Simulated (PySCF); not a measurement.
# C₆H₆N₄PdS₂: NMR shieldings

Wanted: NMR shieldings for C₆H₆N₄PdS₂ (`C[N+]#[C-]->[Pd](<-[C-]#[N+]C)([S]C#N)[S]C#N`).

Computed with PySCF 2.14.0 and routines of our own; the level stands in each step. Atoms count from 0.

### Step 1. The system as given

19 atoms, charge 0, multiplicity 1; geometry from: GFN2-xTB.

### Step 2. Geometry optimisation at PBE0-D3(BJ)/def2-SVP

The job: settings as JSON, then the geometry in Å.

```
{"job": {"xc": "PBE0", "basis": "def2-SVP", "d3": "d3bj", "grid": 1, "maxiter": 30, "shake": 0.03, "kind": "geom"}, "charge": 0, "multiplicity": 1}
Pd     0.662630     0.541890     0.010540
S      2.990900     0.620520     0.007460
C      2.372350     0.609040    -1.574990
N      2.130300     0.583210    -2.646800
S      0.546470     3.003590    -0.042200
C      0.542050     2.463690     1.546480
N      0.555150     2.042040     2.642210
C     -1.286870     0.832860    -0.185730
N     -2.422770     1.231810    -0.019230
C     -3.712500     1.720380     0.050930
H     -3.713300     2.779640    -0.209120
H     -4.040950     1.607680     1.065750
H     -4.448200     1.223570    -0.693530
C      0.799510    -1.303810     0.188430
N      1.261290    -2.418360     0.074720
C      1.823200    -3.615580     0.000000
H      1.315920    -4.297250     0.658910
H      2.857020    -3.590920     0.250360
H      1.705040    -4.040530    -1.039590
```

Run with:

```sh
> OMP_NUM_THREADS=1 python heavy_run.py task.json out
```

This one command runs all jobs of the session in turn.

Output:

```text
step   0  E = -1374.05264810  max force = 0.198966
step   1  E = -1374.09716077  max force = 0.029721
step   2  E = -1374.10806662  max force = 0.014599
step   3  E = -1374.11665689  max force = 0.031733
step   4  E = -1374.11970710  max force = 0.019357
step   5  E = -1374.12127554  max force = 0.005137
step   6  E = -1374.12199869  max force = 0.007785
step   7  E = -1374.12264978  max force = 0.009247
step   8  E = -1374.12310312  max force = 0.007716
step   9  E = -1374.12352113  max force = 0.004439
step  10  E = -1374.12419280  max force = 0.005979
step  11  E = -1374.12491987  max force = 0.003576
step  12  E = -1374.12612431  max force = 0.003965
step  13  E = -1374.12758126  max force = 0.003276
step  14  E = -1374.13255837  max force = 0.006005
step  15  E = -1374.13230283  max force = 0.005185
step  16  E = -1374.13513763  max force = 0.003716
step  17  E = -1374.13761065  max force = 0.002791
step  18  E = -1374.13890082  max force = 0.003208
step  19  E = -1374.13894025  max force = 0.003727
step  20  E = -1374.13961489  max force = 0.001980
step  21  E = -1374.13985136  max force = 0.000708
step  22  E = -1374.13998972  max force = 0.000733
step  23  E = -1374.14010277  max force = 0.000897
step  24  E = -1374.14019555  max force = 0.000898
step  25  E = -1374.14042437  max force = 0.000814
step  26  E = -1374.13886980  max force = 0.005975
step  27  E = -1374.14063932  max force = 0.002298
step  28  E = -1374.14089583  max force = 0.001975
step  29  E = -1374.14111499  max force = 0.001354
step  30  E = -1374.14148488  max force = 0.001207
optimisation not converged
```

Wall time 22 min (1 thread of Arm Neoverse V2, shared host); peak memory 1.6 GiB.

The steps of the relaxation: (the energy doesn't fall at every step)

```tsv
step	energy from step 0 (eV)	largest force component (eV/Å)
0	0.0000	10.2312
1	-1.2113	1.5283
2	-1.5080	0.7507
3	-1.7418	1.6318
4	-1.8248	0.9954
5	-1.8674	0.2642
6	-1.8871	0.4003
7	-1.9048	0.4755
8	-1.9172	0.3968
9	-1.9286	0.2283
10	-1.9468	0.3075
11	-1.9666	0.1839
12	-1.9994	0.2039
13	-2.0390	0.1685
14	-2.1745	0.3088
15	-2.1675	0.2666
16	-2.2447	0.1911
17	-2.3119	0.1435
18	-2.3471	0.1650
19	-2.3481	0.1917
20	-2.3665	0.1018
21	-2.3729	0.0364
22	-2.3767	0.0377
23	-2.3798	0.0461
24	-2.3823	0.0462
25	-2.3885	0.0419
26	-2.3462	0.3072
27	-2.3944	0.1182
28	-2.4013	0.1016
29	-2.4073	0.0696
30	-2.4174	0.0621
```

Distances of close pairs at the start and the end, largest changes first:

```tsv
bond	before (Å)	after (Å)	change (Å)
Pd0–C2	2.333	3.249	+0.916
Pd0–S4	2.465	2.367	-0.098
Pd0–C13	1.859	1.952	+0.092
N14–C15	1.325	1.410	+0.086
C2–N3	1.099	1.167	+0.068
C9–H12	1.159	1.099	-0.060
C7–N8	1.215	1.160	-0.055
C13–N14	1.212	1.160	-0.052
```

The end geometry stands in the next job.

The optimisation stopped before it met its thresholds, so this geometry is not quite a stationary point, and what follows inherits that.

```tsv
at the end point	value
point group (found at 0.08 Å tolerance)	C1
rotational constants (GHz, main isotopes)	0.832, 0.339, 0.244
dipole moment (D)	9.88
```

### Step 3. NMR shieldings: PBE0/pcSseg-1 Pd:us-x2c-TZVPall-2c, spin–orbit

The job: settings as JSON, then the geometry in Å.

```
{"job": {"kind": "hnmr", "xc": "PBE0", "basis": {"default": "pcSseg-1", "Pd": "us-x2c-TZVPall-2c"}, "rel": "so"}, "charge": 0, "multiplicity": 1}
Pd     0.814764     0.765056     0.137707
S      3.118842     0.953075    -0.351673
C      3.578210    -0.544789    -0.958322
N      3.914276    -1.577061    -1.386148
S      0.992990     3.077447     0.610414
C     -0.574397     3.660574     0.465058
N     -1.657744     4.087419     0.390790
C     -1.098197     0.841218     0.528549
N     -2.223601     1.022334     0.743689
C     -3.528442     1.500810     0.982953
H     -3.483704     2.599671     0.896128
H     -3.853768     1.207373     1.990782
H     -4.221298     1.081324     0.240694
C      0.882257    -1.154327    -0.209164
N      1.040756    -2.277940    -0.448740
C      1.466834    -3.570329    -0.819314
H      0.640388    -4.120217    -1.288809
H      1.815191    -4.110131     0.072051
H      2.313883    -3.448038    -1.512046
```

With the program's defaults for keys left out, this is: PBE0/pcSseg-1 Pd:us-x2c-TZVPall-2c GIAO NMR shielding, X2C with spin-orbit coupling, screened-nuclear two-electron part, Gaussian nuclei, gas phase.

Output:

```text
spin-free SCF
coarse grid: 87200 points
cycle   1  E = -6292.5596994936  dE =  2.817e+00  |g| = 2.979e+00  |ddm| = 1.039e+01
cycle   2  E = -6283.4919244812  dE =  9.068e+00  |g| = 7.735e+00  |ddm| = 9.005e+00
cycle   3  E = -6293.2586192133  dE = -9.767e+00  |g| = 2.016e+00  |ddm| = 7.757e+00
cycle   4  E = -6293.3641579888  dE = -1.055e-01  |g| = 1.544e+00  |ddm| = 2.007e+00
cycle   5  E = -6293.9123469899  dE = -5.482e-01  |g| = 2.024e-01  |ddm| = 1.032e+00
cycle   6  E = -6293.9199809231  dE = -7.634e-03  |g| = 1.275e-01  |ddm| = 3.347e-01
cycle   7  E = -6293.9240049964  dE = -4.024e-03  |g| = 3.227e-02  |ddm| = 1.264e-01
cycle   8  E = -6293.9241911420  dE = -1.861e-04  |g| = 1.383e-02  |ddm| = 2.765e-02
cycle   9  E = -6293.9242250438  dE = -3.390e-05  |g| = 5.228e-03  |ddm| = 1.151e-02
cycle  10  E = -6293.9242312036  dE = -6.160e-06  |g| = 1.672e-03  |ddm| = 6.141e-03
final grid: 181344 points
cycle  11  E = -6293.9229793312  dE =  5.939e-07  |g| = 3.007e-03  |ddm| = 4.227e-03
cycle  12  E = -6293.9229729767  dE =  6.354e-06  |g| = 6.223e-03  |ddm| = 7.289e-03
cycle  13  E = -6293.9229810110  dE = -8.034e-06  |g| = 1.278e-03  |ddm| = 4.886e-03
cycle  14  E = -6293.9229812737  dE = -2.627e-07  |g| = 4.460e-04  |ddm| = 1.106e-03
cycle  15  E = -6293.9229812946  dE = -2.090e-08  |g| = 2.868e-04  |ddm| = 3.807e-04
cycle  16  E = -6293.9229813097  dE = -1.507e-08  |g| = 4.655e-05  |ddm| = 1.674e-04
cycle  17  E = -6293.9229813101  dE = -4.075e-10  |g| = 1.145e-05  |ddm| = 3.355e-05
converged SCF energy = -6293.9229813101
two-component SCF
cycle   1  E = -6293.5374947903  dE = -6.294e+03  |FDS-SDF| = 3.125e+01
cycle   2  E = -6294.4009289217  dE = -8.634e-01  |FDS-SDF| = 2.417e-01
cycle   3  E = -6294.4013687496  dE = -4.398e-04  |FDS-SDF| = 8.928e-03
cycle   4  E = -6294.4014182879  dE = -4.954e-05  |FDS-SDF| = 6.681e-03
cycle   5  E = -6294.4014293056  dE = -1.102e-05  |FDS-SDF| = 5.479e-03
cycle   6  E = -6294.4014405870  dE = -1.128e-05  |FDS-SDF| = 2.756e-03
cycle   7  E = -6294.4014455530  dE = -4.966e-06  |FDS-SDF| = 1.429e-03
cycle   8  E = -6294.4014462922  dE = -7.392e-07  |FDS-SDF| = 4.700e-04
cycle   9  E = -6294.4014464299  dE = -1.377e-07  |FDS-SDF| = 1.920e-04
cycle  10  E = -6294.4014464535  dE = -2.361e-08  |FDS-SDF| = 1.187e-04
cycle  11  E = -6294.4014464692  dE = -1.564e-08  |FDS-SDF| = 6.333e-05
converged, E = -6294.4014464692

Field gradients (au) and densities at the nuclei (bohr^-3)
atom        Vxx        Vyy        Vzz        centre      nuclear mean
  0 Pd     0.1617     0.5844    -0.7461     119835.582     119367.262
  1 S     -0.0348    -2.3313     2.3660       2352.282       2352.244
  2 C      0.1453     0.1565    -0.3018        114.895        114.895
  3 N      0.2313     0.5278    -0.7592        186.757        186.756
  4 S     -0.0067    -2.3526     2.3594       2352.267       2352.229
  5 C      0.1432     0.1582    -0.3013        114.894        114.894
  6 N      0.2307     0.5266    -0.7573        186.756        186.756
  7 C      0.2788     0.3041    -0.5829        115.180        115.180
  8 N     -0.0374    -0.1080     0.1454        185.961        185.961
  9 C     -0.1973    -0.2706     0.4679        114.384        114.383
 10 H     -0.1214    -0.1400     0.2614          0.363          0.363
 11 H     -0.1298    -0.1538     0.2836          0.377          0.377
 12 H     -0.1300    -0.1542     0.2843          0.377          0.377
 13 C      0.2732     0.3078    -0.5810        115.179        115.179
 14 N     -0.0313    -0.1120     0.1433        185.960        185.960
 15 C     -0.2005    -0.2671     0.4677        114.382        114.382
 16 H     -0.1308    -0.1546     0.2854          0.378          0.378
 17 H     -0.1293    -0.1543     0.2835          0.376          0.376
 18 H     -0.1229    -0.1453     0.2682          0.365          0.365
without picture change
  0 Pd                           0.4132                    228270.864

Core orbital energies (eV)
atom   shell        mean    spread
  0 Pd 1s       -24217.142   0.000
  0 Pd 2s        -3562.009   0.000
  0 Pd 3s         -655.980   0.000
  0 Pd 4s          -95.697   0.000
  0 Pd 2p1/2     -3301.595   0.000
  0 Pd 2p3/2     -3142.495   0.132
  0 Pd 3p1/2      -552.978   0.000
  0 Pd 3p3/2      -524.900   0.312
  0 Pd 4p1/2       -63.319   0.000
  0 Pd 4p3/2       -58.670   0.712
  0 Pd 3d3/2      -342.883   0.248
  0 Pd 3d5/2      -337.388   0.308
  1 S  1s        -2430.837   0.000
  1 S  2s         -219.662   0.000
  1 S  3s          -20.873   0.000
  1 S  2p1/2      -163.145   0.000
  1 S  2p3/2      -161.883   0.155
  4 S  1s        -2430.839   0.000
  4 S  2s         -219.667   0.000
  4 S  3s          -20.865   0.000
  4 S  2p1/2      -163.150   0.000
  4 S  2p3/2      -161.888   0.155

vertical triplet (scalar unrestricted SCF): 2.489 eV

Shielding tensors (ppm)
atom      isotropic    diamagn.    paramagn.     s11        s22        s33       span
  0 Pd     1024.83     4265.46    -3240.63    -861.58    1753.25    2182.82    3044.40
  1 S       542.01     1034.78     -492.77     471.37     564.35     590.31     118.94
  2 C        58.20      265.78     -207.58     -61.11     -54.31     290.02     351.12
  3 N       -43.25      338.92     -382.18    -231.71    -175.11     277.06     508.77
  4 S       564.60     1034.83     -470.23     452.36     584.77     656.67     204.31
  5 C        58.06      265.95     -207.89     -61.66     -53.91     289.75     351.40
  6 N       -40.34      338.61     -378.95    -230.81    -174.79     284.57     515.38
  7 C        43.48      268.16     -224.68     -72.92     -71.37     274.73     347.65
  8 N        71.63      342.92     -271.29     -64.22     -43.32     322.43     386.65
  9 C       152.13      250.65      -98.52     125.02     138.42     192.95      67.93
 10 H        26.22       29.72       -3.50      19.79      27.99      30.87      11.08
 11 H        28.03       28.85       -0.82      23.43      25.67      34.99      11.56
 12 H        28.05       30.20       -2.15      23.11      25.96      35.06      11.95
 13 C        43.01      268.27     -225.25     -75.98     -69.96     274.98     350.96
 14 N        71.80      342.88     -271.08     -61.23     -45.04     321.68     382.91
 15 C       151.91      250.54      -98.63     124.57     138.70     192.46      67.89
 16 H        28.14       30.13       -1.99      22.91      26.09      35.42      12.50
 17 H        27.88       28.91       -1.03      23.50      25.51      34.62      11.12
 18 H        26.53       30.01       -3.48      20.55      27.73      31.32      10.78
```

Run time: 19 min. Hardware: 1 thread of Arm Neoverse V2, shared host; peak memory 2.7 GiB.

From this job:

```tsv
quantity	value
energy from spin-orbit coupling	-0.4785 Eh
```

### Step 4. NMR shieldings: PBE0/pcSseg-1 Pd:us-x2c-TZVPall-2c, spin-free

The job, as its differences from that of step 3:

```diff
@@ -1,2 +1,2 @@
-{"job": {"kind": "hnmr", "xc": "PBE0", "basis": {"default": "pcSseg-1", "Pd": "us-x2c-TZVPall-2c"}, "rel": "so"}, "charge": 0, "multiplicity": 1}
+{"job": {"kind": "hnmr", "xc": "PBE0", "basis": {"default": "pcSseg-1", "Pd": "us-x2c-TZVPall-2c"}, "rel": "sf"}, "charge": 0, "multiplicity": 1}
 Pd     0.814764     0.765056     0.137707
```

Level: PBE0/pcSseg-1 Pd:us-x2c-TZVPall-2c GIAO NMR shielding, spin-free X2C, Gaussian nuclei, gas phase.

Output:

```text
spin-free SCF
coarse grid: 87200 points
cycle   1  E = -6292.5596994936  dE =  2.817e+00  |g| = 2.979e+00  |ddm| = 1.039e+01
cycle   2  E = -6283.4919244812  dE =  9.068e+00  |g| = 7.735e+00  |ddm| = 9.005e+00
cycle   3  E = -6293.2586192133  dE = -9.767e+00  |g| = 2.016e+00  |ddm| = 7.757e+00
cycle   4  E = -6293.3641579888  dE = -1.055e-01  |g| = 1.544e+00  |ddm| = 2.007e+00
cycle   5  E = -6293.9123469899  dE = -5.482e-01  |g| = 2.024e-01  |ddm| = 1.032e+00
cycle   6  E = -6293.9199809231  dE = -7.634e-03  |g| = 1.275e-01  |ddm| = 3.347e-01
cycle   7  E = -6293.9240049964  dE = -4.024e-03  |g| = 3.227e-02  |ddm| = 1.264e-01
cycle   8  E = -6293.9241911420  dE = -1.861e-04  |g| = 1.383e-02  |ddm| = 2.765e-02
cycle   9  E = -6293.9242250438  dE = -3.390e-05  |g| = 5.228e-03  |ddm| = 1.151e-02
cycle  10  E = -6293.9242312036  dE = -6.160e-06  |g| = 1.672e-03  |ddm| = 6.141e-03
final grid: 181344 points
cycle  11  E = -6293.9229793312  dE =  5.939e-07  |g| = 3.007e-03  |ddm| = 4.227e-03
cycle  12  E = -6293.9229729767  dE =  6.354e-06  |g| = 6.223e-03  |ddm| = 7.289e-03
cycle  13  E = -6293.9229810110  dE = -8.034e-06  |g| = 1.278e-03  |ddm| = 4.886e-03
cycle  14  E = -6293.9229812737  dE = -2.627e-07  |g| = 4.460e-04  |ddm| = 1.106e-03
cycle  15  E = -6293.9229812946  dE = -2.090e-08  |g| = 2.868e-04  |ddm| = 3.807e-04
cycle  16  E = -6293.9229813097  dE = -1.507e-08  |g| = 4.655e-05  |ddm| = 1.674e-04
cycle  17  E = -6293.9229813101  dE = -4.075e-10  |g| = 1.145e-05  |ddm| = 3.355e-05
converged SCF energy = -6293.9229813101
check of the scalar solution
cycle   1  E = -6293.9229813104  dE = -6.294e+03  |FDS-SDF| = 1.636e+00
cycle   2  E = -6293.9231463956  dE = -1.651e-04  |FDS-SDF| = 8.408e-04
cycle   3  E = -6293.9231463954  dE =  2.847e-10  |FDS-SDF| = 7.185e-05
converged, E = -6293.9231463954

Field gradients (au) and densities at the nuclei (bohr^-3)
atom        Vxx        Vyy        Vzz        centre      nuclear mean
  0 Pd     0.1705     0.5928    -0.7633     119785.661     119317.344
  1 S     -0.0332    -2.3327     2.3659       2352.292       2352.255
  2 C      0.1453     0.1565    -0.3018        114.895        114.895
  3 N      0.2312     0.5280    -0.7592        186.757        186.756
  4 S     -0.0052    -2.3540     2.3592       2352.277       2352.240
  5 C      0.1431     0.1582    -0.3013        114.894        114.894
  6 N      0.2306     0.5268    -0.7574        186.756        186.756
  7 C      0.2789     0.3041    -0.5829        115.180        115.180
  8 N     -0.0372    -0.1083     0.1455        185.961        185.961
  9 C     -0.1973    -0.2706     0.4679        114.384        114.383
 10 H     -0.1214    -0.1400     0.2614          0.363          0.363
 11 H     -0.1298    -0.1538     0.2836          0.377          0.377
 12 H     -0.1300    -0.1542     0.2843          0.377          0.377
 13 C      0.2732     0.3077    -0.5810        115.179        115.179
 14 N     -0.0311    -0.1123     0.1434        185.960        185.960
 15 C     -0.2005    -0.2671     0.4677        114.382        114.382
 16 H     -0.1308    -0.1546     0.2854          0.378          0.378
 17 H     -0.1293    -0.1543     0.2835          0.376          0.376
 18 H     -0.1229    -0.1453     0.2682          0.365          0.365
without picture change
  0 Pd                           0.4170                    228276.739

Core orbital energies (eV)
atom   shell        mean    spread
  0 Pd 1s       -24218.102   0.000
  0 Pd 2s        -3562.193   0.000
  0 Pd 3s         -656.017   0.000
  0 Pd 4s          -95.696   0.000
  0 Pd 2p        -3193.948   0.200
  0 Pd 3p         -533.988   0.466
  0 Pd 4p          -60.164   1.023
  0 Pd 3d         -339.593   0.347
  1 S  1s        -2430.837   0.000
  1 S  2s         -219.662   0.000
  1 S  3s          -20.872   0.000
  1 S  2p         -162.303   0.269
  4 S  1s        -2430.839   0.000
  4 S  2s         -219.667   0.000
  4 S  3s          -20.864   0.000
  4 S  2p         -162.309   0.269

Shielding tensors (ppm)
atom      isotropic    diamagn.    paramagn.     s11        s22        s33       span
  0 Pd      321.63     4582.65    -4261.02   -1616.40    1077.06    1504.23    3120.64
  1 S       549.84     1049.77     -499.92     485.02     570.68     593.83     108.81
  2 C        54.47      265.73     -211.26     -66.82     -59.48     289.71     356.53
  3 N       -44.51      338.50     -383.01    -231.84    -177.44     275.75     507.59
  4 S       572.52     1049.82     -477.31     467.70     579.76     670.09     202.39
  5 C        54.39      265.90     -211.51     -67.38     -59.10     289.64     357.02
  6 N       -41.59      338.21     -379.80    -230.61    -177.43     283.27     513.88
  7 C        31.49      267.84     -236.35    -101.34     -74.91     270.73     372.07
  8 N        70.25      342.72     -272.47     -67.99     -41.45     320.20     388.19
  9 C       151.69      250.29      -98.61     124.49     137.98     192.59      68.09
 10 H        26.30       29.70       -3.40      20.07      27.96      30.89      10.82
 11 H        28.00       28.86       -0.85      23.37      25.65      34.99      11.63
 12 H        28.06       30.20       -2.14      23.18      25.90      35.09      11.91
 13 C        30.92      267.95     -237.03    -104.58     -74.09     271.43     376.01
 14 N        70.38      342.68     -272.30     -65.19     -43.26     319.60     384.79
 15 C       151.48      250.19      -98.71     124.10     138.24     192.10      68.00
 16 H        28.22       30.13       -1.91      23.18      26.05      35.44      12.26
 17 H        27.82       28.91       -1.09      23.37      25.51      34.58      11.21
 18 H        26.61       30.00       -3.39      20.80      27.70      31.32      10.51
```

Wall time 4.9 min (1 thread of Arm Neoverse V2, shared host); peak memory 2.2 GiB.

### Step 5. Shieldings side by side

```tsv
run	Pd0	C13	C7	S4	S1	C2	C5	time
step 3, PBE0/pcSseg-1 Pd:us-x2c-TZVPall-2c, spin–orbit	1024.8	43.0	43.5	564.6	542.0	58.2	58.1	19 min
step 4, PBE0/pcSseg-1 Pd:us-x2c-TZVPall-2c, spin-free	321.6	30.9	31.5	572.5	549.8	54.5	54.4	4.9 min
```

### Step 6. Summary of results

```
                                                                                quantity                                                                                                                                value
                                                                             point group                                                                                                                                   C1
                                                    rotational constants (main isotopes)                                                                                                                 0.83, 0.34, 0.24 GHz
energy from spin-orbit coupling (step 3, PBE0/pcSseg-1 Pd:us-x2c-TZVPall-2c, spin–orbit)                                                                                                                           -0.4785 Eh
                     shieldings (step 3, PBE0/pcSseg-1 Pd:us-x2c-TZVPall-2c, spin–orbit)  Pd0 1024.8, S1 542.0, C2 58.2, N3 -43.3, S4 564.6, C5 58.1, N6 -40.3, C7 43.5, N8 71.6, C9 152.1, C13 43.0, N14 71.8, C15 151.9 ppm
                      shieldings (step 4, PBE0/pcSseg-1 Pd:us-x2c-TZVPall-2c, spin-free)   Pd0 321.6, S1 549.8, C2 54.5, N3 -44.5, S4 572.5, C5 54.4, N6 -41.6, C7 31.5, N8 70.3, C9 151.7, C13 30.9, N14 70.4, C15 151.5 ppm
```

What this shows: The start was shaken at random, so part of the energy gained undoes that. Relaxing lowered the energy by 2.417 eV in 30 steps; the close pair that moved most is Pd0–C2, from 2.333 to 3.249 Å. A contracted two-component basis is stiff near heavy nuclei, so the absolute shieldings of the heavy atoms from it are rough. In step 3, Pd0 has the widest tensor, 3044 ppm. Pd0 moves most between the runs, by 703 ppm; the labels say what changes from run to run.
